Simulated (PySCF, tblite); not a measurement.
# C4H6Cl3N2Sc, a solvent cluster: infrared bands, NMR shifts, interaction energy and electronic excitations

What infrared bands, NMR shifts, interaction energy and electronic excitations should one expect for `[Cl][Sc]([Cl])[Cl]` with 2 × `CC#N`?

Computed with tblite 0.8.0 and PySCF 2.14.0; each step states its level. No surroundings beyond the atoms listed, unless a continuum is named. Atoms count from 0, parts from 1.

## 1. Starting point

16 atoms, charge 0, multiplicity 1; geometry: rigid parts in contact. Parts: 1 = atoms 0–3, `[Cl][Sc]([Cl])[Cl]`, charge 0; 2 = atoms 4–9, `CC#N`, charge 0; 3 = atoms 10–15, `CC#N`, charge 0.

## 2. Docking the parts with GFN2-xTB

The job: settings as JSON, then the geometry in Å.

```
{"job": {"kind": "dock", "xc": "GFN2-xTB", "basis": "xTB"}, "charge": 0, "multiplicity": 1, "parts": [{"atoms": "0-3", "charge": 0, "multiplicity": 1}, {"atoms": "4-9", "charge": 0, "multiplicity": 1}, {"atoms": "10-15", "charge": 0, "multiplicity": 1}]}
Cl     1.545251    -1.145878     2.111897
Sc     1.035434     0.204748     0.338897
Cl     1.226432    -0.397672    -1.888899
Cl    -1.210679     0.533757     0.492237
C      2.521939     3.057321    -2.173081
C      1.776672     2.757742    -1.003756
N      1.335314     2.369175    -0.017853
H      3.194918     3.895257    -2.004661
H      3.082715     2.137453    -2.351610
H      1.883793     3.252346    -3.028308
C      5.128878    -0.700554    -1.730471
C      4.193791    -0.121616    -0.831633
N      3.409855     0.347338    -0.132350
H      5.184206    -0.140831    -2.660592
H      6.108324    -0.728307    -1.264691
H      4.807964    -1.709988    -1.976256
```

Method: GFN2-xTB search for minima from random contacts, gas phase.

Run with:

```bash
$ OMP_NUM_THREADS=1 python cluster_run.py task.json out
```

The driver reads the jobs from task.json and runs them one after another.

The program printed:

```text
step      E/eV     max force
  0    -878.47799    0.338
  1    -878.48153    0.684
  2    -878.49294    0.267
  3    -878.49869    0.236
  4    -878.50084    0.782
  5    -878.50833    0.287
  6    -878.51709    0.411
  7    -878.52493    0.458
  8    -878.53032    0.331
  9    -878.53524    0.238
 10    -878.53936    0.251
 11    -878.54414    0.269
 12    -878.55082    0.336
 13    -878.55933    0.288
 14    -878.56808    0.235
 15    -878.57554    0.221
 16    -878.58183    0.237
 17    -878.58843    0.233
 18    -878.59449    0.233
 19    -878.59900    0.217
 20    -878.60314    0.190
 21    -878.60783    0.231
 22    -878.61256    0.223
 23    -878.61650    0.148
 24    -878.61978    0.135
 25    -878.62338    0.193
 26    -878.62756    0.182
 27    -878.63135    0.294
 28    -878.63460    0.154
 29    -878.63847    0.168
 30    -878.64586    0.259
 31    -878.65627    0.313
 32    -878.66850    0.269
 33    -878.67803    0.480
 34    -878.68290    0.307
 35    -878.68853    0.231
 36    -878.69358    0.164
 37    -878.70206    0.291
 38    -878.70819    0.327
 39    -878.71897    0.493
 40    -878.72979    0.293
 41    -878.73969    0.310
 42    -878.74545    0.208
 43    -878.75005    0.463
 44    -878.75418    0.212
 45    -878.75859    0.209
 46    -878.76250    0.149
 47    -878.76372    0.111
 48    -878.76640    0.105
 49    -878.76957    0.173
 50    -878.77436    0.196
 51    -878.77877    0.192
 52    -878.78232    0.157
 53    -878.78516    0.118
 54    -878.78756    0.201
 55    -878.78938    0.110
 56    -878.79085    0.162
 57    -878.79235    0.123
 58    -878.79440    0.124
 59    -878.79644    0.120
 60    -878.79825    0.107
 61    -878.79947    0.111
 62    -878.80048    0.089
 63    -878.80167    0.122
 64    -878.80297    0.100
 65    -878.80445    0.100
 66    -878.80517    0.155
 67    -878.80607    0.145
 68    -878.80786    0.121
 69    -878.81272    0.123
 70    -878.81518    0.094
 71    -878.81699    0.115
 72    -878.81867    0.106
 73    -878.82115    0.160
 74    -878.82463    0.181
 75    -878.82682    0.281
 76    -878.82918    0.150
 77    -878.83427    0.184
 78    -878.83905    0.225
 79    -878.84530    0.157
 80    -878.84947    0.172
 81    -878.85275    0.185
 82    -878.85816    0.132
 83    -878.86149    0.139
 84    -878.86463    0.114
 85    -878.86652    0.117
 86    -878.87179    0.137
 87    -878.87595    0.299
 88    -878.88227    0.301
 89    -878.88825    0.157
 90    -878.89155    0.291
 91    -878.89370    0.363
 92    -878.89643    0.181
 93    -878.89786    0.155
 94    -878.89975    0.122
 95    -878.90174    0.168
 96    -878.90377    0.140
 97    -878.90600    0.131
 98    -878.90798    0.164
 99    -878.90951    0.106
100    -878.91059    0.069
101    -878.91137    0.093
102    -878.91196    0.158
103    -878.91246    0.111
104    -878.91297    0.072
105    -878.91347    0.051
106    -878.91393    0.080
107    -878.91440    0.091
108    -878.91493    0.093
109    -878.91547    0.087
110    -878.91590    0.056
111    -878.91619    0.058
112    -878.91641    0.074
113    -878.91667    0.052
114    -878.91698    0.060
115    -878.91733    0.059
116    -878.91770    0.073
117    -878.91815    0.074
118    -878.91875    0.091
119    -878.91965    0.106
120    -878.92060    0.114
121    -878.92145    0.101
122    -878.92207    0.111
123    -878.92252    0.174
124    -878.92331    0.076
125    -878.92415    0.051
126    -878.92470    0.071
127    -878.92534    0.071
128    -878.92603    0.072
129    -878.92687    0.053
130    -878.92739    0.114
131    -878.92786    0.083
132    -878.92839    0.165
133    -878.92904    0.187
134    -878.92952    0.052
135    -878.92980    0.091
136    -878.93014    0.071
137    -878.93064    0.043
138    -878.93092    0.035
139    -878.93118    0.033
140    -878.93129    0.069
141    -878.93138    0.056
142    -878.93152    0.034
143    -878.93162    0.022
144    -878.93178    0.024
145    -878.93191    0.021
146    -878.93207    0.022
147    -878.93219    0.028
148    -878.93232    0.032
149    -878.93250    0.040
150    -878.93277    0.072
151    -878.93306    0.041
152    -878.93321    0.145
153    -878.93333    0.044
154    -878.93343    0.037
155    -878.93353    0.037
156    -878.93359    0.022
157    -878.93366    0.026
158    -878.93372    0.018
159    -878.93379    0.015

distinct minima (kcal/mol above the one taken): 0.00
binding energy -76.175 kcal/mol
```

Step by step:

| step | energy from step 0 (eV) | largest force (eV/Å) |
| --- | --- | --- |
| 0 | 0.0000 | 0.3380 |
| 6 | -0.0391 | 0.4108 |
| 12 | -0.0728 | 0.3359 |
| 18 | -0.1165 | 0.2325 |
| 24 | -0.1418 | 0.1354 |
| 30 | -0.1679 | 0.2598 |
| 36 | -0.2156 | 0.1644 |
| 42 | -0.2675 | 0.2076 |
| 48 | -0.2884 | 0.1041 |
| 54 | -0.3096 | 0.2011 |
| 60 | -0.3203 | 0.1071 |
| 66 | -0.3272 | 0.1545 |
| 72 | -0.3407 | 0.1058 |
| 78 | -0.3611 | 0.2252 |
| 84 | -0.3866 | 0.1142 |
| 90 | -0.4136 | 0.2910 |
| 96 | -0.4258 | 0.1406 |
| 102 | -0.4340 | 0.1584 |
| 108 | -0.4369 | 0.0938 |
| 114 | -0.4390 | 0.0604 |
| 120 | -0.4426 | 0.1141 |
| 126 | -0.4467 | 0.0711 |
| 132 | -0.4504 | 0.1651 |
| 138 | -0.4529 | 0.0352 |
| 144 | -0.4538 | 0.0247 |
| 150 | -0.4548 | 0.0724 |
| 156 | -0.4556 | 0.0221 |
| 159 | -0.4558 | 0.0152 |

Distances of close pairs at the start and the end, largest changes first:

| bond | before (Å) | after (Å) | change (Å) |
| --- | --- | --- | --- |
| Sc1–N12 | 2.425 | 2.262 | -0.163 |
| Sc1–C5 | 2.978 | 3.118 | +0.140 |
| Sc1–N6 | 2.214 | 2.261 | +0.047 |
| Sc1–Cl2 | 2.316 | 2.288 | -0.028 |
| Sc1–Cl3 | 2.275 | 2.295 | +0.019 |
| Cl0–Sc1 | 2.286 | 2.305 | +0.018 |
| C4–H9 | 1.085 | 1.091 | +0.006 |
| C10–H15 | 1.087 | 1.092 | +0.005 |

The start already departs from the parts as drawn, at Sc1–N6, Sc1–N12.

Contacts between the parts in the structure taken on (a selection, picked against the atoms' radii; other short pairs can be missing):

| atoms | distance (Å) | kind (by distance and angle) | angle (°) |
| --- | --- | --- | --- |
| Sc1···N6 | 2.26 | bonding distance | – |
| Sc1···N12 | 2.26 | bonding distance | – |
| Sc1···C5 | 3.12 | inside the van der Waals sum | – |
| Sc1···C11 | 3.16 | inside the van der Waals sum | – |

## 3. Harmonic vibrations: GFN2-xTB

The job: settings as JSON, then the geometry in Å.

```
{"job": {"kind": "ir", "xc": "GFN2-xTB", "basis": "xTB"}, "charge": 0, "multiplicity": 1, "parts": [{"atoms": "0-3", "charge": 0, "multiplicity": 1}, {"atoms": "4-9", "charge": 0, "multiplicity": 1}, {"atoms": "10-15", "charge": 0, "multiplicity": 1}]}
Cl     1.851414    -1.674196     0.574336
Sc     1.866500     0.361986    -0.505210
Cl     1.741834    -0.027295    -2.756522
Cl    -0.111387     1.290391     0.195434
C      1.125076     4.265681    -2.284657
C      1.863209     3.298054    -1.555738
N      2.440357     2.500868    -0.961187
H      1.772081     5.082618    -2.600723
H      0.688724     3.777333    -3.157460
H      0.324457     4.647647    -1.650355
C      5.555671    -2.048563    -0.595298
C      4.772496    -0.867803    -0.535104
N      4.108775     0.068342    -0.465347
H      5.861497    -2.238190    -1.623704
H      6.433549    -1.954621     0.043115
H      4.930554    -2.871960    -0.242710
```

Level: GFN2-xTB harmonic vibrations, gas phase.

The program printed:

```text
mode    cm-1     km/mol
  1     -41.3      0.48
  2      19.3      3.41
  3      22.1      7.11
  4      28.4     15.99
  5      33.3      9.62
  6      41.3      1.03
  7      60.1      0.14
  8      80.1      4.51
  9     100.4     26.38
 10     116.2      4.13
 11     123.1     11.36
 12     155.7     17.60
 13     158.3     18.66
 14     197.9      0.25
 15     228.6     12.11
 16     286.9     72.19
 17     333.6    136.38
 18     338.1    125.37
 19     368.1     17.97
 20     369.8     14.41
 21     376.4      9.81
 22     377.2     13.91
 23     972.4     23.40
 24     975.7     20.40
 25     980.9     23.27
 26     983.5     20.90
 27    1017.7      3.08
 28    1019.2      2.15
 29    1343.9     97.44
 30    1345.6     66.35
 31    1372.2     22.13
 32    1374.1     21.08
 33    1376.2     21.53
 34    1377.6     23.85
 35    2368.5    743.91
 36    2375.7     68.67
 37    2994.8      4.75
 38    3005.0      4.53
 39    3012.2      5.62
 40    3019.1      3.08
 41    3020.7      3.12
 42    3023.9      1.14
```

The strongest bands and the atoms that carry them:

| cm⁻¹ | km/mol | atoms |
| --- | --- | --- |
| 287 | 72.2 | Sc1 41 %, Cl2 26 %, Cl0 15 %, Cl3 13 % |
| 334 | 136.4 | Sc1 51 %, Cl0 20 % |
| 338 | 125.4 | Sc1 53 %, Cl2 22 %, Cl3 17 % |
| 1344 | 97.4 | H15 31 %, C10 25 %, H13 22 %, H14 20 % |
| 2368 | 743.9 | C5 37 %, C11 24 %, N6 23 %, N12 15 % |
| 2376 | 68.7 | C11 37 %, C5 24 %, N12 23 %, N6 15 % |

Strongest bands of the parts alone (cm⁻¹, km/mol): part 1: 58 (27), 367 (109), 367 (109); part 2: 998 (18), 1368 (23), 2423 (197); part 3: 998 (18), 1368 (23), 2423 (197).

On forming the cluster at 298.15 K and 1 atm (harmonic, kcal/mol): zero-point energy +0.93, all enthalpy terms beyond the electronic energy +1.30, −TΔS +20.45. 1 imaginary mode is left out of these sums, so they are rough.

## 4. Nuclear shieldings: PBE0/pcSseg-1

The job, as its differences from that of step 3:

```diff
@@ -1,2 +1,2 @@
-{"job": {"kind": "ir", "xc": "GFN2-xTB", "basis": "xTB"}, "charge": 0, "multiplicity": 1, "parts": [{"atoms": "0-3", "charge": 0, "multiplicity": 1}, {"atoms": "4-9", "charge": 0, "multiplicity": 1}, {"atoms": "10-15", "charge": 0, "multiplicity": 1}]}
+{"job": {"kind": "nmr", "xc": "PBE0", "basis": "pcSseg-1"}, "charge": 0, "multiplicity": 1, "parts": [{"atoms": "0-3", "charge": 0, "multiplicity": 1}, {"atoms": "4-9", "charge": 0, "multiplicity": 1}, {"atoms": "10-15", "charge": 0, "multiplicity": 1}]}
 Cl     1.851414    -1.674196     0.574336
```

With the program's defaults for keys left out, this is: GIAO PBE0/pcSseg-1 NMR shielding, non-relativistic, gas phase.

The program printed:

```text
coarse grid: 72184 points
cycle   1  E = -2405.2711729319  dE =  1.628e+00  |g| = 1.785e+00  |ddm| = 4.390e+00
cycle   2  E = -2404.0862347323  dE =  1.185e+00  |g| = 2.813e+00  |ddm| = 4.763e+00
cycle   3  E = -2405.8044677556  dE = -1.718e+00  |g| = 9.148e-01  |ddm| = 3.016e+00
cycle   4  E = -2405.9609097448  dE = -1.564e-01  |g| = 3.172e-01  |ddm| = 9.717e-01
cycle   5  E = -2405.9811627445  dE = -2.025e-02  |g| = 7.149e-02  |ddm| = 2.677e-01
cycle   6  E = -2405.9822516533  dE = -1.089e-03  |g| = 1.463e-02  |ddm| = 8.247e-02
cycle   7  E = -2405.9823010354  dE = -4.938e-05  |g| = 4.972e-03  |ddm| = 1.771e-02
cycle   8  E = -2405.9823061003  dE = -5.065e-06  |g| = 1.671e-03  |ddm| = 4.408e-03
final grid: 147328 points
cycle   9  E = -2405.9824446400  dE =  2.448e-06  |g| = 3.822e-03  |ddm| = 4.072e-03
cycle  10  E = -2405.9824302440  dE =  1.440e-05  |g| = 8.977e-03  |ddm| = 8.176e-03
cycle  11  E = -2405.9824477934  dE = -1.755e-05  |g| = 4.684e-04  |ddm| = 5.733e-03
cycle  12  E = -2405.9824478389  dE = -4.546e-08  |g| = 6.079e-05  |ddm| = 2.789e-04
cycle  13  E = -2405.9824478396  dE = -7.212e-10  |g| = 1.882e-05  |ddm| = 5.900e-05
converged SCF energy = -2405.9824478396

GIAO shielding tensors (ppm)
atom      isotropic    diamagn.    paramagn.     s11        s22        s33       span
  0 Cl     487.644    1156.331    -668.687    165.368    285.599   1011.964    846.596
  1 Sc     461.992    1513.590   -1051.597    248.572    514.722    622.683    374.111
  2 Cl     436.737    1155.093    -718.356     71.007    219.904   1019.300    948.293
  3 Cl     458.665    1155.916    -697.251    135.180    243.514    997.300    862.119
  4 C      185.555     252.689     -67.133    176.610    178.230    201.827     25.217
  5 C       48.160     271.265    -223.105    -67.076    -56.160    267.716    334.792
  6 N        2.034     338.772    -336.738   -150.378   -144.410    300.890    451.268
  7 H       29.649      20.871       8.777     24.731     26.932     37.284     12.554
  8 H       29.135      30.827      -1.692     24.258     28.040     35.107     10.849
  9 H       29.273      31.055      -1.782     24.466     27.611     35.743     11.277
 10 C      185.371     252.958     -67.586    175.569    178.666    201.878     26.309
 11 C       47.941     273.129    -225.188    -68.218    -55.894    267.934    336.151
 12 N        4.109     338.405    -334.296   -149.938   -137.387    299.652    449.590
 13 H       29.475      25.213       4.261     24.628     27.320     36.476     11.848
 14 H       29.596      22.266       7.330     24.718     26.944     37.126     12.408
 15 H       29.003      33.471      -4.469     24.042     28.387     34.578     10.536

== part 1 alone, relaxed ==
coarse grid: 26392 points
cycle   1  E = -2140.4613841101  dE =  3.890e-01  |g| = 1.190e+00  |ddm| = 2.795e+00
cycle   2  E = -2140.2819871710  dE =  1.794e-01  |g| = 1.365e+00  |ddm| = 2.251e+00
cycle   3  E = -2140.7583245990  dE = -4.763e-01  |g| = 1.568e-01  |ddm| = 1.467e+00
cycle   4  E = -2140.7619938302  dE = -3.669e-03  |g| = 7.703e-02  |ddm| = 2.140e-01
cycle   5  E = -2140.7632406962  dE = -1.247e-03  |g| = 1.228e-02  |ddm| = 7.403e-02
cycle   6  E = -2140.7632772911  dE = -3.659e-05  |g| = 3.603e-03  |ddm| = 1.239e-02
cycle   7  E = -2140.7632797969  dE = -2.506e-06  |g| = 8.411e-04  |ddm| = 2.794e-03
final grid: 48280 points
cycle   8  E = -2140.7633654459  dE =  5.271e-07  |g| = 1.734e-03  |ddm| = 2.425e-03
cycle   9  E = -2140.7633621642  dE =  3.282e-06  |g| = 3.885e-03  |ddm| = 4.741e-03
cycle  10  E = -2140.7633662724  dE = -4.108e-06  |g| = 6.552e-05  |ddm| = 3.277e-03
cycle  11  E = -2140.7633662732  dE = -7.931e-10  |g| = 8.795e-06  |ddm| = 4.862e-05
converged SCF energy = -2140.7633662732

GIAO shielding tensors (ppm)
atom      isotropic    diamagn.    paramagn.     s11        s22        s33       span
  0 Cl     312.272    1149.018    -836.746   -187.333     74.080   1050.070   1237.402
  1 Sc     319.245    1509.666   -1190.421   -101.080    528.276    530.539    631.618
  2 Cl     312.837    1149.018    -836.181   -186.006     74.289   1050.229   1236.235
  3 Cl     313.235    1149.016    -835.781   -185.401     74.871   1050.234   1235.635

== part 2 alone, relaxed ==
coarse grid: 5096 points
cycle   1  E = -132.5189719654  dE =  2.819e-01  |g| = 4.011e-01  |ddm| = 2.136e+00
cycle   2  E = -132.3928281403  dE =  1.261e-01  |g| = 8.653e-01  |ddm| = 1.013e+00
cycle   3  E = -132.5591524780  dE = -1.663e-01  |g| = 7.309e-02  |ddm| = 6.487e-01
cycle   4  E = -132.5603779216  dE = -1.225e-03  |g| = 2.292e-02  |ddm| = 6.605e-02
cycle   5  E = -132.5604993581  dE = -1.214e-04  |g| = 3.749e-03  |ddm| = 1.823e-02
cycle   6  E = -132.5605026084  dE = -3.250e-06  |g| = 7.322e-04  |ddm| = 3.120e-03
final grid: 49528 points
cycle   7  E = -132.5768147493  dE = -1.112e-05  |g| = 4.601e-03  |ddm| = 1.352e-02
cycle   8  E = -132.5768151561  dE = -4.068e-07  |g| = 4.473e-03  |ddm| = 6.365e-03
cycle   9  E = -132.5768199498  dE = -4.794e-06  |g| = 4.408e-04  |ddm| = 2.888e-03
cycle  10  E = -132.5768199852  dE = -3.541e-08  |g| = 2.048e-04  |ddm| = 4.189e-04
cycle  11  E = -132.5768199935  dE = -8.300e-09  |g| = 4.423e-05  |ddm| = 1.349e-04
cycle  12  E = -132.5768199940  dE = -4.584e-10  |g| = 3.883e-06  |ddm| = 2.952e-05
converged SCF energy = -132.5768199940

GIAO shielding tensors (ppm)
atom      isotropic    diamagn.    paramagn.     s11        s22        s33       span
  0 C      186.257     249.546     -63.288    179.833    179.875    199.063     19.230
  1 C       66.765     260.821    -194.055    -45.956    -45.947    292.199    338.156
  2 N      -31.987     339.798    -371.786   -203.605   -203.527    311.170    514.775
  3 H       29.795      28.302       1.493     25.204     27.739     36.443     11.239
  4 H       29.791      28.298       1.494     25.199     27.736     36.439     11.240
  5 H       29.797      28.304       1.494     25.204     27.743     36.445     11.242
```

It took 3.7 min on 1 thread of Intel Xeon at 2.50GHz, shared host; peak memory 1.1 GiB.

The references, computed at this level on geometries of the same kind, shield at (ppm): 1H TMS 31.72, 13C TMS 186.9, 15N NH3 267.7, 35Cl HCl 950. Their shielding less the atom's gives the shift. The references are single molecules in the gas phase, so shifts against H2O, NH3, PH3, H3PO4 or CFCl3 are not on the usual liquid scales and can be off by tens of ppm.

| atoms | environment | σ (ppm) | δ (ppm) |
| --- | --- | --- | --- |
| C11 | carbon bonded to C, N | 47.9 | 139.0 |
| C5 | carbon bonded to C, N | 48.2 | 138.8 |
| C10 | carbon bonded to C, 3 H | 185.4 | 1.6 |
| C4 | carbon bonded to C, 3 H | 185.6 | 1.4 |
| H15 | hydrogen on a carbon bonded to C | 29.00 | 2.71 |
| H8 | hydrogen on a carbon bonded to C | 29.14 | 2.58 |
| H9 | hydrogen on a carbon bonded to C | 29.27 | 2.44 |
| H13 | hydrogen on a carbon bonded to C | 29.47 | 2.24 |
| H14 | hydrogen on a carbon bonded to C | 29.60 | 2.12 |
| H7 | hydrogen on a carbon bonded to C | 29.65 | 2.07 |
| Cl2 | chlorine bonded to Sc | 437 | 513 |
| Cl3 | chlorine bonded to Sc | 459 | 491 |
| Cl0 | chlorine bonded to Sc | 488 | 462 |
| Sc1 | Sc bonded to 3 Cl, 2 N | 462 | – |
| N6 | nitrogen bonded to C, Sc | 2.0 | 265.7 |
| N12 | nitrogen bonded to C, Sc | 4.1 | 263.6 |

Charges from the same density, by scheme (e):

| atoms | Mulliken | IAO | Hirshfeld | ESP fit |
| --- | --- | --- | --- | --- |
| Cl0 | -0.48 | -0.49 | -0.30 | -0.44 |
| Sc1 | 1.17 | 1.06 | 0.43 | 0.94 |
| Cl2 | -0.49 | -0.46 | -0.30 | -0.44 |
| Cl3 | -0.48 | -0.47 | -0.30 | -0.43 |
| C4 | -0.19 | -0.47 | -0.06 | -0.60 |
| C5 | 0.27 | 0.28 | 0.18 | 0.45 |
| N6 | -0.49 | -0.26 | -0.16 | -0.38 |
| C10 | -0.19 | -0.47 | -0.06 | -0.58 |
| C11 | 0.26 | 0.28 | 0.18 | 0.46 |
| N12 | -0.50 | -0.26 | -0.15 | -0.37 |

Mayer bond orders: Cl0–Sc1 0.90, Sc1–Cl2 0.93, Sc1–Cl3 0.91, C4–C5 1.09, C5–N6 2.74, C10–C11 1.08, C11–N12 2.76, Sc1–N6 0.23, Sc1–N12 0.21.

What binding changes (parts relaxed alone, same level, their own basis):

| atom | σ alone (ppm) | σ in the cluster | shift on binding (ppm) |
| --- | --- | --- | --- |
| Cl0 | 312.27 | 487.64 | -175.37 |
| Cl3 | 313.23 | 458.66 | -145.43 |
| Sc1 | 319.25 | 461.99 | -142.75 |
| Cl2 | 312.84 | 436.74 | -123.90 |
| N12 | -31.99 | 4.11 | -36.10 |
| H15 | 29.80 | 29.00 | +0.79 |
| H8 | 29.79 | 29.14 | +0.66 |
| H9 | 29.80 | 29.27 | +0.52 |
| H13 | 29.80 | 29.47 | +0.32 |

[end of part 1 of 4]
